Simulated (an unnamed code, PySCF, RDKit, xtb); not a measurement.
**Solving LiSnCS+, step by step**

Given the formula LiSnCS+ (charge +1) and nothing else, which arrangement of the atoms is the most stable in the gas at 298.15 K, and what are its properties?

The funnel: GFN2-xTB relaxations, single points with a density functional, relaxations at B3LYP-D4/def2-TZVP, harmonic vibrations, and a last energy at a higher level. All values are calculated.

9 further runs of the same task are left out: 1 for a known fault of the program, 8 set aside as unsound or not needed.

### Step 1. Drawing up candidates

All bonding patterns within simple valence rules are listed by program: one Lewis structure each, at most two rings and one unusual centre or charged pair. O–O, O–halogen and N–halogen bonds and N–N–N chains are not drawn. 

```tsv
label	SMILES	spin
c285	[Li][S][C]#[Sn+]	singlet
c374	[Li][C]1=[Sn]=[S+]1	singlet
c412	[Li][Sn+]=[C]=S	singlet
c418	[Li][Sn]#[S]#[C+]	singlet
c570	[Li][S][Sn]#[C+]	singlet
c634	[Li-]1[C+]=[Sn]=[S+]1	singlet
c674	[Li-]1[C]2=[S+][Sn+]12	singlet
c784	[Li-]1[C]2=[Sn+][S@+]12	singlet
c886	[Li-]1[S@+]2[C+]=[Sn]12	singlet
c952	[Li][C+]=[Sn]=[S]	singlet
```

Candidates are built by distance geometry, with a force field where one applies, in up to four conformers (letters a to d). 16 starts with atoms placed at random are added, to find patterns that the rules miss.

### Step 2. First filter: tight binding

All 26 starts are relaxed the same way. One of them, c412a (enumerated, embedded by distance geometry and UFF), in full:

start.xyz

```xyz
4
c412a
C     -0.568850     1.042261     0.457722
Li    -3.865407     0.054982     3.516727
S      0.613705     1.338665    -0.621589
Sn    -1.929511     0.626565     1.690889
```

Launch:

```console
$ xtb start.xyz --gfn 2 --opt --chrg 1
```

Log, shortened:

```text
* xtb version 6.7.1
[...]
          :  # basis functions                  28          :
[...]
          :  # electrons                        14          :
[...]
          :  Hamiltonian                  GFN2-xTB          :
[...]
          :  net charge                          1          :
          :  unpaired electrons                  0          :
[...]
   *** convergence criteria satisfied after 18 iterations ***
[...]
   *** GEOMETRY OPTIMIZATION CONVERGED AFTER 28 ITERATIONS ***
[...]
   *** convergence criteria satisfied after 3 iterations ***
[...]
         ::                     SUMMARY                     ::
         :::::::::::::::::::::::::::::::::::::::::::::::::::::
         :: total energy              -7.293985514306 Eh    ::
         :: gradient norm              0.000312210762 Eh/a0 ::
         :: HOMO-LUMO gap              0.211765416280 eV    ::
         ::.................................................::
         :: SCC energy                -7.341412163318 Eh    ::
         :: -> isotropic ES            0.108011682124 Eh    ::
         :: -> anisotropic ES         -0.007685682797 Eh    ::
         :: -> anisotropic XC          0.002696761378 Eh    ::
         :: -> dispersion             -0.002860558583 Eh    ::
         :: repulsion energy           0.047426649012 Eh    ::
         :: add. restraining           0.000000000000 Eh    ::
         :: total charge               1.000000000000 e     ::
         :::::::::::::::::::::::::::::::::::::::::::::::::::::
[...]
         7        1.9673           -0.5048223             -13.7369 (HOMO)
         8        0.0327           -0.4970400             -13.5251 (LUMO)
[...]
     #   Z          covCN         q      C6AA      α(0)
     1   6          2.562    -0.167    32.375     9.301
     2   3          1.627     0.667    31.132    16.876
     3  16          1.192     0.180   132.293    19.445
     4  50          1.621     0.320   452.593    45.770
[...]
     #   Z sym  total        # sym  WBO       # sym  WBO       # sym  WBO
 ---------------------------------------------------------------------------
     1   6      3.738 --     3      2.142     4      1.381     2      0.215
     2   3      0.568 --     4      0.246     1      0.215     3      0.106
     3  16      2.595 --     1      2.142     4      0.347     2      0.106
     4  50      1.974 --     1      1.381     3      0.347     2      0.246
 ---------------------------------------------------------------------------
[...]
molecular dipole:
                 x           y           z       tot (Debye)
 q only:       -3.739       0.827       3.905
   full:       -4.330       1.310       3.270      14.188
molecular quadrupole (traceless):
[...]
          | TOTAL ENERGY               -7.293985514306 Eh   |
          | GRADIENT NORM               0.000312210762 Eh/α |
          | HOMO-LUMO GAP               0.211765416280 eV   |
           -------------------------------------------------
[...]
```

### Step 3. Distinct minima at GFN2-xTB

26 of the 26 relaxations converged; 19 ended on a minimum already found. 7 distinct structures remain:

```tsv
label	start	SMILES after	spin	energy (kcal/mol)	note
c453	random and drawn	[Li][C]1[S][Sn]1 ‡	singlet	0.0	
c412a	drawn and random	[S][C]1[Li][Sn]1 ‡	singlet	17.1	bonds changed
c285a	drawn	[Sn][C]1[Li][S]1 ‡	singlet	17.6	bonds changed
c659	random	[Li][Sn]1[C][S]1 ‡	singlet	23.2	
c418a	drawn	[C][S][Sn].[Li] ‡	singlet	66.0	loosely bound
c952a	drawn	[Li][C+]=[Sn]=[S]	singlet	77.2	
c570a	drawn	[Li][S][Sn][C] ‡	singlet	80.1
```

‡ marks the bonded skeleton alone, with all bonds drawn single: no Lewis structure was assigned that passes a check against the bond lengths.

### Step 4. Single points on the low minima

A choice of the minima (the low ones first, few conformers of a pattern, up to a cap) and the lowest that fell apart get a single point at r2SCAN-D4/def2-SVP on the tight-binding geometry, and one at HF/STO-3G for comparison. The lowest singlets are also tried as triplets at the same geometry (label ending in t). The first, c453:

input.yaml

```yaml
crystal:
  periodic: [false, false, false]
  atoms:
    - symbol: C
      position_ang: [-0.070601, 0.230501, -0.614003]
    - symbol: Li
      position_ang: [0.362716, 2.205561, -0.798916]
    - symbol: S
      position_ang: [0.856461, -0.582760, 0.529056]
    - symbol: Sn
      position_ang: [-0.817596, -1.869371, -0.694866]
basis:
  gaussian:
    orbitals: def2-SVP
scf:
  lower_state_search: off
hamiltonian:
  xc: r2scan
  dispersion: d4
total_charge: 1
magnetization:
  spin_polarized: false
```

Launch:

```console
$ dft run input.yaml --threads 2 --pin off --max-ram 4350MiB --events-out events.jsonl --progress --plain --runs-dir runs
```

Log, shortened:

```text
Warning: RAYON_NUM_THREADS=2 ignored (pool sized by the plan → 2); use --threads N
Functional definition: r2SCAN
  name "r2SCAN"
[...]
790 factors; their error is unknown
[...]
mean field -17897.75993789 eV, -657.7305461801 hartree, gradient 4.8e-6 eV, S^2 0.000000; 0 other end points of the search recorded, 0 dependent functions left out
reference -17897.75995436 eV, -657.7305467854 hartree; 23, 23 occupied and 44, 44 virtual orbitals, 790 factors
Total energy: -17897.78380873 eV, -657.7314234171 hartree
Checks for a lower state left out: stability, starts, cluster_reference, orbital_swaps, neighbouring_geometries, increment
```

It took 1.1 s on 2 threads of Arm Neoverse V2, shared host.

Relative energies in kcal/mol, each column from its lowest structure that stays in one piece:

```tsv
label	SMILES	spin	GFN2-xTB	HF/STO-3G	r2SCAN-D4/def2-SVP
c285at	[Sn][C]1[Li][S]1 ‡	triplet	–	–	0.0
c453	[Li][C]1[S][Sn]1 ‡	singlet	0.0	0.4	1.2
c412at	[S][C]1[Li][Sn]1 ‡	triplet	–	–	4.1
c285a	[Sn][C]1[Li][S]1 ‡	singlet	17.6	0.0	9.0
c412a	[S][C]1[Li][Sn]1 ‡	singlet	17.1	3.8	11.3
c453t	[Li][C]1[S][Sn]1 ‡	triplet	–	–	24.1
c659	[Li][Sn]1[C][S]1 ‡	singlet	23.2	27.9	33.7
```

‡ marks the bonded skeleton alone, with all bonds drawn single: no Lewis structure was assigned that passes a check against the bond lengths.

### Step 5. Relaxing the best candidates

5 candidates are relaxed at B3LYP-D4/def2-TZVP (chosen among the lowest in one piece, with other spins of them). The first, c285at:

input.yaml

```yaml
crystal:
  periodic: [false, false, false]
  atoms:
    - {symbol: C, position_ang: [-1.314016, 0.755464, 1.008466]}
    - {symbol: Li, position_ang: [-2.304696, 0.860083, 2.918767]}
    - {symbol: S, position_ang: [-2.642163, -0.141694, 0.701261]}
    - {symbol: Sn, position_ang: [0.504374, 1.634818, 0.424283]}
basis:
  gaussian:
    orbitals: def2-TZVP
total_charge: 1
magnetization:
  spin_polarized: true
  initial_magnetization: 2
hamiltonian:
  xc: {name: B3LYP}
  dispersion: d4
relax:
  f_tol: 0.003
```

Launch:

```console
$ dft run input.yaml --threads 2 --pin off --max-ram 4350MiB --events-out events.jsonl --progress --plain --runs-dir runs
```

Log, shortened:

```text
Warning: RAYON_NUM_THREADS=2 ignored (pool sized by the plan → 2); use --threads N
[...]
Functional definition: B3LYP
  name "B3LYP"
[...]
1012 factors; their error is unknown
[...]
mean field -17904.82090452 eV, -657.9900319176 hartree, gradient 2.6e-5 eV, S^2 2.007498; 2 other end points of the search recorded, 0 dependent functions left out
[...]
reference -17904.82115296 eV, -657.9900410477 hartree; 24, 22 occupied and 108, 110 virtual orbitals, 1012 factors
relax step   1: F+E_penalty+E_count = -17905.02495945 eV  Δ(F+E_penalty+E_count) = +0.000e0 eV  max|allowed force component| = 1.107e0 eV/Å  Δτ_max = 0.0000 Å  (47 SCF iters, accepted)
[...]
relax step   6: F+E_penalty+E_count = -17905.07799446 eV  Δ(F+E_penalty+E_count) = -2.539e-6 eV  max|allowed force component| = 7.498e-3 eV/Å  Δτ_max = 0.0008 Å  (29 SCF iters, accepted)
[...]
relax step   7: F+E_penalty+E_count = -17905.07799535 eV  Δ(F+E_penalty+E_count) = -8.908e-7 eV  max|allowed force component| = 8.373e-5 eV/Å  Δτ_max = 0.0003 Å  (28 SCF iters, accepted)
1012 factors; their error is unknown
mean field -17904.87387659 eV, -657.9919786054 hartree, gradient 3.3e-5 eV, S^2 2.006185; 1 other end points of the search recorded, 0 dependent functions left out
[...]
reference -17904.87412333 eV, -657.9919876728 hartree; 24, 22 occupied and 108, 110 virtual orbitals, 1012 factors
Total energy: -17905.07824209 eV, -657.9994888987 hartree
Atom 0 at    -1.320548     0.719781     0.908752 Å, force    -0.000048    -0.000005     0.000029 eV/Å
Atom 1 at    -2.276199     0.866551     2.891812 Å, force     0.000012    -0.000025    -0.000084 eV/Å
Atom 2 at    -2.657176    -0.129840     0.763486 Å, force    -0.000047    -0.000013     0.000058 eV/Å
Atom 3 at     0.497422     1.652179     0.488727 Å, force     0.000083     0.000043    -0.000004 eV/Å
Dipole moment:    -0.729898     0.055505     1.358017 e Å
```

Wall time 36 s (2 threads of Arm Neoverse V2, shared host).

Energy change by step (eV): 0.0000, -0.0319, -0.0510, -0.0525, -0.0530, -0.0530, -0.0530.

After the run. Bond lengths: C1–S3 1.590 Å, Li2–S3 2.381 Å, C1–Sn4 2.086 Å. Angles: C1–S3–Li2 63.9°, S3–C1–Sn4 162.3°.

### Step 6. The relaxed candidates

```tsv
label	spin	r2SCAN-D4/def2-SVP (kcal/mol)	B3LYP-D4/def2-TZVP, relaxed (kcal/mol)	time	note
c453	singlet	1.2	0.0	14 s	
c285at	triplet	0.0	4.8	36 s	
c412at	triplet	4.1	4.8	47 s	same minimum as c285at
c412a	singlet	11.3	7.7	24 s	same minimum as c285a
c285a	singlet	9.0	7.7	14 s
```

c453: Bond lengths: C1–Li2 2.014 Å, C1–S3 1.648 Å, C1–Sn4 2.281 Å, S3–Sn4 2.487 Å. Angles: Li2–C1–S3 136.4°, Li2–C1–Sn4 146.9°, S3–C1–Sn4 76.7°, C1–S3–Sn4 63.2°, C1–Sn4–S3 40.1°.

c285at: Bond lengths: C1–S3 1.590 Å, Li2–S3 2.381 Å, C1–Sn4 2.086 Å. Angles: C1–S3–Li2 63.9°, S3–C1–Sn4 162.3°.

c412at: Bond lengths: C1–S3 1.590 Å, Li2–S3 2.381 Å, C1–Sn4 2.086 Å. Angles: C1–S3–Li2 63.9°, S3–C1–Sn4 162.3°.

c412a: Bond lengths: C1–Li2 2.151 Å, C1–S3 1.583 Å, Li2–S3 2.341 Å, C1–Sn4 2.089 Å. Angles: C1–Li2–S3 41.0°, Li2–C1–S3 76.0°, Li2–C1–Sn4 110.2°, S3–C1–Sn4 173.8°, C1–S3–Li2 63.0°.

### Step 7. Are they minima? Harmonic frequencies

The lowest few in one piece go on as finalists. Harmonic vibrations at B3LYP-D4/def2-TZVP test each finalist and give the zero-point energy and the thermal terms. The first, c453:

input.yaml

```yaml
basis:
  gaussian:
    orbitals: def2-TZVP
crystal:
  periodic: [false, false, false]
  atoms:
    - {symbol: C, position_ang: [0.114327, 0.263309, -0.445790]}
    - {symbol: Li, position_ang: [0.201023, 2.209798, -0.956196]}
    - {symbol: S, position_ang: [0.896311, -0.728649, 0.612126]}
    - {symbol: Sn, position_ang: [-0.880681, -1.760527, -0.788869]}
total_charge: 1
scf:
  lower_state_search: "off"
phonons: {}
hamiltonian:
  xc: {name: B3LYP}
  dispersion: d4
```

Launch:

```console
$ dft run input.yaml --threads 2 --pin off --max-ram 4350MiB --events-out events.jsonl --progress --plain --runs-dir runs
```

Log, shortened:

```text
Warning: RAYON_NUM_THREADS=2 ignored (pool sized by the plan → 2); use --threads N
Functional definition: B3LYP
  name "B3LYP"
[...]
1012 factors; their error is unknown
[...]
mean field -17905.07358798 eV, -657.9993178635 hartree, gradient 9.6e-7 eV, S^2 0.000000; 0 other end points of the search recorded, 0 dependent functions left out
[...]
reference -17905.07382353 eV, -657.9993265197 hartree; 23, 23 occupied and 109, 109 virtual orbitals, 1012 factors
[...]
1012 factors; their error is unknown
mean field -17905.07356745 eV, -657.9993171092 hartree, gradient 1.7e-6 eV, S^2 0.000000; 0 other end points of the search recorded, 0 dependent functions left out
[...]
reference -17905.07380303 eV, -657.9993257665 hartree; 23, 23 occupied and 109, 109 virtual orbitals, 1012 factors
[...]
1012 factors; their error is unknown
[...]
1012 factors; their error is unknown
mean field -17905.07358408 eV, -657.9993177200 hartree, gradient 1.7e-6 eV, S^2 0.000000; 0 other end points of the search recorded, 0 dependent functions left out
[...]
reference -17905.07381965 eV, -657.9993263771 hartree; 23, 23 occupied and 109, 109 virtual orbitals, 1012 factors
Total energy: -17905.28723638 eV, -658.0071692974 hartree
Atom 0 at     0.114327     0.263309    -0.445790 Å, force    -0.000035     0.001207    -0.000383 eV/Å
Atom 1 at     0.201023     2.209798    -0.956196 Å, force    -0.000320    -0.000917    -0.000037 eV/Å
Atom 2 at     0.896311    -0.728649     0.612126 Å, force     0.000490    -0.000587     0.000647 eV/Å
Atom 3 at    -0.880681    -1.760527    -0.788869 Å, force    -0.000135     0.000297    -0.000227 eV/Å
Dipole moment:     0.108799     1.818668    -0.450052 e Å
Vibrations: 120.22 234.34 312.61 367.88 552.63 1005.07 cm⁻¹, zero-point energy 0.160730 eV
Checks for a lower state left out: stability, starts, cluster_reference, orbital_swaps, neighbouring_geometries, increment
```

It took 45 s on 2 threads of Arm Neoverse V2, shared host.

### Step 8. Zero-point energy and free-energy terms

At 298.15 K and 1 atm, ideal gas, rigid rotor and harmonic oscillator:

```tsv
label	SMILES	spin	point group	lowest mode (cm⁻¹)	zero-point (kcal/mol)	G − E (kcal/mol)
c453	[Li][C]1[S][Sn]1 ‡	singlet	Cs	120	3.7	-15.2
c285at	[Sn][C]1[Li][S]1 ‡	triplet	Cs	123	3.6	-16.3
c285a	[Sn][C]1[Li][S]1 ‡	singlet	Cs	137	3.8	-15.3
```

‡ marks the bonded skeleton alone, with all bonds drawn single: no Lewis structure was assigned that passes a check against the bond lengths.

### Step 9. The final energy

Each finalist gets a single point at CCSD(T)/def2-TZVPP.

c453, CCSD(T)/def2-TZVPP:

input.yaml

```yaml
crystal:
  periodic: [false, false, false]
  atoms:
    - {symbol: C, position_ang: [0.114327, 0.263309, -0.445790]}
    - {symbol: Li, position_ang: [0.201023, 2.209798, -0.956196]}
    - {symbol: S, position_ang: [0.896311, -0.728649, 0.612126]}
    - {symbol: Sn, position_ang: [-0.880681, -1.760527, -0.788869]}
basis:
  gaussian:
    orbitals: def2-TZVPP
total_charge: 1
correlation:
  method: ccsd_t
  frozen_orbitals: {Li: 0, Sn: 4, C: 1, S: 5}
```

Launch:

```console
$ dft run input.yaml --threads 2 --pin off --max-ram 4350MiB --events-out events.jsonl --progress --plain --runs-dir runs
```

Log, shortened:

```text
Warning: RAYON_NUM_THREADS=2 ignored (pool sized by the plan → 2); use --threads N
Functional definition: HF
  name "HF"
[...]
1068 factors; integrals over basis functions are off by at most 7.6e-4 eV
[...]
mean field -17850.69638480 eV, -656.0009925048 hartree, gradient 3.0e-6 eV, S^2 0.000000; 1 other end points of the search recorded, 0 dependent functions left out
10 core orbitals not correlated: weight in the atoms' cores, before any rotation towards them, 1.000 or more for the frozen orbitals, at most 0.000 for the correlated occupied ones
reference -17850.69638480 eV, -656.0009925048 hartree; 13, 13 occupied and 119, 119 virtual orbitals, 1068 factors
second order -17.62185046 eV of doubles, -0.00000000 eV of singles
cycle   1  -17.15276952 eV  change    4.7e-1 eV  update   1.3e-1
[...]
cycle  12  -17.82771542 eV  change   -1.1e-5 eV  update   8.3e-6
perturbative correction -0.90069208 eV, -0.0330998235 hartree
Total energy: -17869.42479231 eV, -656.6892487862 hartree
```

It took 25 s on 2 threads of Arm Neoverse V2, shared host; peak memory 0.92 GiB.

### Step 10. c285at at CCSD(T)/def2-TZVPP

input.yaml

```yaml
crystal:
  periodic: [false, false, false]
  atoms:
    - {symbol: C, position_ang: [-1.320548, 0.719781, 0.908752]}
    - {symbol: Li, position_ang: [-2.276199, 0.866551, 2.891812]}
    - {symbol: S, position_ang: [-2.657176, -0.129840, 0.763486]}
    - {symbol: Sn, position_ang: [0.497422, 1.652179, 0.488727]}
basis:
  gaussian: {orbitals: def2-TZVPP}
total_charge: 1
magnetization: {spin_polarized: true, initial_magnetization: 2}
correlation: {method: ccsd_t, frozen_orbitals: {Li: 0, Sn: 4, C: 1, S: 5}}
scf: {omitted_lower_state_checks: [cluster_reference]}
```

Launch:

```console
$ dft run input.yaml --threads 2 --pin off --max-ram 4350MiB --events-out events.jsonl --progress --plain --runs-dir runs
```

Log, shortened:

```text
Warning: RAYON_NUM_THREADS=2 ignored (pool sized by the plan → 2); use --threads N
Functional definition: HF
  name "HF"
[...]
1069 factors; integrals over basis functions are off by at most 7.2e-4 eV
[...]
mean field -17850.70782914 eV, -656.0014130766 hartree, gradient 3.1e-6 eV, S^2 2.072223; 9 other end points of the search recorded, 0 dependent functions left out
10 core orbitals not correlated: weight in the atoms' cores, before any rotation towards them, 1.000 or more for the frozen orbitals, at most 0.000 for the correlated occupied ones
reference -17850.70782914 eV, -656.0014130766 hartree; 14, 12 occupied and 118, 120 virtual orbitals, 1069 factors
second order -17.04900212 eV of doubles, -0.00000000 eV of singles
cycle   1  -16.71082959 eV  change    3.4e-1 eV  update   1.3e-1
[...]
cycle  13  -17.41593622 eV  change   -2.3e-5 eV  update   3.1e-5
perturbative correction -0.85682353 eV, -0.0314876841 hartree
Total energy: -17868.98058890 eV, -656.6729246120 hartree
Checks for a lower state left out: cluster_reference
```

It took 1.8 min on 2 threads of Arm Neoverse V2, shared host; peak memory 2.2 GiB.

For c285a the log finds that unrestricted Hartree-Fock orbitals lie lower, a sign to watch the closed-shell reference there.

### Step 11. Putting it together

Energies in kcal/mol from c453; G adds the thermal terms to the CCSD(T)/def2-TZVPP energy. The columns left of the relaxed level are at the tight-binding geometries.

```tsv
label	SMILES	spin	r2SCAN-D4/def2-SVP	B3LYP-D4/def2-TZVP	HF/def2-TZVPP	MP2/def2-TZVPP	CCSD(T)/def2-TZVPP	G	share at equilibrium	T1
c453	[Li][C]1[S][Sn]1 ‡	singlet	0.0	0.0	0.0	0.0	0.0	0.0	100.0 %	0.021
c285a	[Sn][C]1[Li][S]1 ‡	singlet	7.8	7.7	12.7	8.4	8.7	8.6	< 0.1 %	0.019
c285at	[Sn][C]1[Li][S]1 ‡	triplet	-1.2	4.8	-0.3	12.9	10.2	9.2	< 0.1 %	0.032
```

‡ marks the bonded skeleton alone, with all bonds drawn single: no Lewis structure was assigned that passes a check against the bond lengths.

Lowest found: c453, `[Li][C]1[S][Sn]1` ‡, a singlet of point group Cs. Bond lengths: C1–Li2 2.014 Å, C1–S3 1.648 Å, C1–Sn4 2.281 Å, S3–Sn4 2.487 Å. Angles: Li2–C1–S3 136.4°, Li2–C1–Sn4 146.9°, S3–C1–Sn4 76.7°, C1–S3–Sn4 63.2°, C1–Sn4–S3 40.1°.

```xyz
4

C     0.1143    0.2633   -0.4458
Li    0.2010    2.2098   -0.9562
S     0.8963   -0.7286    0.6121
Sn   -0.8807   -1.7605   -0.7889
```

‡ marks the bonded skeleton alone, with all bonds drawn single: no Lewis structure was assigned that passes a check against the bond lengths.

### Step 12. Density, orbitals and dipole (PBE0/def2-TZVPD)

input.yaml

```yaml
crystal:
  periodic: [false, false, false]
  atoms:
    - symbol: C
      position_ang: [0.114327, 0.263309, -0.445790]
    - symbol: Li
      position_ang: [0.201023, 2.209798, -0.956196]
    - symbol: S
      position_ang: [0.896311, -0.728649, 0.612126]
    - symbol: Sn
      position_ang: [-0.880681, -1.760527, -0.788869]
basis:
  gaussian:
    orbitals: def2-TZVPD
total_charge: 1
hamiltonian:
  xc: pbe0
output:
  forces: true
  orbitals: {seedname: orbitals}
```

Launch:

```console
$ dft run input.yaml --threads 2 --pin off --max-ram 4350MiB --events-out events.jsonl --progress --plain --runs-dir runs
```

Log, shortened:

```text
Warning: RAYON_NUM_THREADS=2 ignored (pool sized by the plan → 2); use --threads N
Functional definition: PBE0
  name "PBE0"
[...]
1142 factors; their error is unknown
[...]
mean field -17897.02483839 eV, -657.7035317718 hartree, gradient 2.4e-5 eV, S^2 0.000000; 0 other end points of the search recorded, 0 dependent functions left out
[...]
reference -17897.02487839 eV, -657.7035332415 hartree; 23, 23 occupied and 133, 133 virtual orbitals, 1142 factors
Total energy: -17897.02487839 eV, -657.7035332415 hartree
Atom 0 at     0.114327     0.263309    -0.445790 Å, force    -0.017701    -0.276346     0.067277 eV/Å
Atom 1 at     0.201023     2.209798    -0.956196 Å, force     0.007576     0.014662     0.002833 eV/Å
Atom 2 at     0.896311    -0.728649     0.612126 Å, force    -0.273564    -0.016277    -0.259206 eV/Å
Atom 3 at    -0.880681    -1.760527    -0.788869 Å, force     0.283689     0.277961     0.189096 eV/Å
Dipole moment:     0.106701     1.820756    -0.452716 e Å
```

Wall time 4.2 s (2 threads of Arm Neoverse V2, shared host).

[end of part 1 of 2]
